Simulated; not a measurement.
# FH4PSSn: rigid scan of one bond length in Python

How does the energy of FH4PSSn change as one bond is stretched? A script is to give a rigid scan of one bond length; the system is FH4PSSn.

All numbers are computed with an electronic-structure code, driven from Python. Level of theory: MP2/def2-SVP.

**1. The structure**

Bond lengths: F1–Sn2 1.912 Å, Sn2–P3 2.457 Å, P3–S4 2.119 Å, Sn2–H5 1.767 Å, Sn2–H6 1.768 Å, P3–H7 1.488 Å, S4–H8 1.435 Å. Angles: F1–Sn2–P3 107.2°, F1–Sn2–H5 110.3°, F1–Sn2–H6 110.8°, P3–Sn2–H5 108.9°, P3–Sn2–H6 110.1°, H5–Sn2–H6 109.5°, Sn2–P3–S4 96.0°, Sn2–P3–H7 95.4°, S4–P3–H7 92.9°, P3–S4–H8 90.0°.

The script holds or builds the structure itself.

**2. The code**

The input, fh4pssn_scan.py:

```python
import dft as az
from ase import Atoms
import numpy as np

BASIS = "def2-SVP"
LEVEL = "MP2"


def main() -> None:
    atoms = Atoms(["F", "Sn", "P", "S", "H", "H", "H", "H"], positions=[
        (-2.2545, 0.3792, 0.5539),
        (-0.5224, 1.0213, 0.061),
        (1.1154, -0.6454, 0.8194),
        (0.6649, -2.0908, -0.6629),
        (-0.4061, 1.1823, -1.6951),
        (-0.1939, 2.5835, 0.82),
        (2.2537, -0.0894, 0.0385),
        (-0.5649, -2.398, 0.0093),
    ])
    system = az.Crystal.molecule_from_ase(atoms)

    symbols = [site.symbol for site in system.cartesian_sites]
    start = np.array([site.position_ang for site in system.cartesian_sites])
    axis = (start[3] - start[2]) / np.linalg.norm(start[3] - start[2])
    moving = [3, 7]
    lengths, energies = [1.865, 1.949, 2.034, 2.119, 2.204, 2.288, 2.373, 2.5], []
    for length in lengths:
        xyz = start.copy()
        xyz[moving] += (length - np.linalg.norm(start[3] - start[2])) * axis
        point = az.Crystal.molecule()
        for symbol, place in zip(symbols, xyz):
            point = point.atom(symbol, place.tolist())
        job = (
            point.calculation()
            .basis(gaussian=BASIS)
            .correlation(LEVEL)
        )
        summary = job.run(threads=1).report
        energies.append(summary["free_energy_ev"])
        print(f"r = {length:6.3f} A  E = {energies[-1]:.5f} eV  <S^2> = {abs(summary['mean_field']['state']['spin_squared']):.3f}")

    fit = np.polynomial.Polynomial.fit(lengths, np.array(energies) - min(energies), 4).convert()
    roots = [r.real for r in fit.deriv().roots() if abs(r.imag) < 1e-9 and fit.deriv(2)(r.real) > 0]
    r_e = min(roots, key=lambda r: abs(r - lengths[int(np.argmin(energies))]))
    print(f"minimum of the fit at {r_e:.4f} A, force constant {fit.deriv(2)(r_e):.2f} eV/A^2")


if __name__ == "__main__":
    main()
```

**3. What the engine is handed**

The package turns the script's settings into the engine's input (first run):

```yaml
crystal:
  periodic: [false, false, false]
  atoms:
    - { symbol: F, position_ang: [-2.2545, 0.3792, 0.5539] }
    - { symbol: Sn, position_ang: [-0.5224, 1.0213, 0.061] }
    - { symbol: P, position_ang: [1.1154, -0.6454, 0.8194] }
    - { symbol: S, position_ang: [0.7188644256962903, -1.917658643948018, -0.48533847234270594] }
    - { symbol: H, position_ang: [-0.4061, 1.1823, -1.6951] }
    - { symbol: H, position_ang: [-0.1939, 2.5835, 0.82] }
    - { symbol: H, position_ang: [2.2537, -0.0894, 0.0385] }
    - { symbol: H, position_ang: [-0.5109355743037097, -2.2248586439480182, 0.1868615276572941] }
basis:
  gaussian:
    orbitals: def2-SVP
correlation:
  method: mp2
```

**4. The run**

Started as:

```
python fh4pssn_scan.py
```

The program printed:

```text
r =  1.865 A  E = -28669.42019 eV  <S^2> = 0.000
r =  1.949 A  E = -28670.02341 eV  <S^2> = 0.000
r =  2.034 A  E = -28670.36966 eV  <S^2> = 0.000
r =  2.119 A  E = -28670.52657 eV  <S^2> = 0.000
r =  2.204 A  E = -28670.55062 eV  <S^2> = 0.000
r =  2.288 A  E = -28670.48432 eV  <S^2> = 0.000
r =  2.373 A  E = -28670.35580 eV  <S^2> = 0.000
r =  2.500 A  E = -28670.09321 eV  <S^2> = 0.000
minimum of the fit at 2.1781 A, force constant 14.01 eV/A^2
```

Wall time 13 s (1 thread of Arm Neoverse V2, shared host); peak memory 0.26 GiB.

**5. What changed from run to run**

The engine's inputs for some of the other runs:

Run 3, against run 1:

```diff
@@ -7 +7 @@
-    - { symbol: S, position_ang: [0.7188644256962903, -1.917658643948018, -0.48533847234270594] }
+    - { symbol: S, position_ang: [0.6829317114564367, -2.032946424552423, -0.6035694652788545] }
@@ -11 +11 @@
-    - { symbol: H, position_ang: [-0.5109355743037097, -2.2248586439480182, 0.1868615276572941] }
+    - { symbol: H, position_ang: [-0.5468682885435633, -2.340146424552423, 0.06863053472114555] }
```

Run 4, against run 1:

```diff
@@ -7 +7 @@
-    - { symbol: S, position_ang: [0.7188644256962903, -1.917658643948018, -0.48533847234270594] }
+    - { symbol: S, position_ang: [0.6648590445310665, -2.090931402962923, -0.6630347575840183] }
@@ -11 +11 @@
-    - { symbol: H, position_ang: [-0.5109355743037097, -2.2248586439480182, 0.1868615276572941] }
+    - { symbol: H, position_ang: [-0.5649409554689335, -2.398131402962923, 0.00916524241598174] }
```

Run 6, against run 1:

```diff
@@ -7 +7 @@
-    - { symbol: S, position_ang: [0.7188644256962903, -1.917658643948018, -0.48533847234270594] }
+    - { symbol: S, position_ang: [0.628926330291213, -2.2062191835673275, -0.7812657505201667] }
@@ -11 +11 @@
-    - { symbol: H, position_ang: [-0.5109355743037097, -2.2248586439480182, 0.1868615276572941] }
+    - { symbol: H, position_ang: [-0.600873669708787, -2.5134191835673274, -0.10906575052016665] }
```

**6. What each run gave**

One row for each of the 8 runs:

```
run  distance (Å)  energy from run 5 (eV)  iterations in all  CPU time (s)
  1          1.86                  1.1304                 14           1.5
  2          1.95                  0.5272                 14           1.5
  3          2.03                  0.1810                 14           1.5
  4          2.12                  0.0240                 14           1.5
  5          2.20                  0.0000                 15           1.6
  6          2.29                  0.0663                 15           1.6
  7          2.37                  0.1948                 15           1.6
  8          2.50                  0.4574                 15           1.7
```

**7. What came out**

```
                        quantity     value
bond length at the fit's minimum  2.1781 Å
                   runs compared         8
                 range of energy  1.130 eV
      lowest point, distance (Å)      2.20
```

**Reading.** The curve has its lowest point inside the range, at 2.20. The ends stand 1.13 and 0.457 eV above it. Notes:
- The rest of the molecule is held rigid at a force-field or estimated start geometry, and the basis set is modest; single-reference methods fail as a bond breaks.
- def2 sets replace the cores of elements past krypton by effective core potentials.
- The orbitals are restricted, so S² is zero by construction.
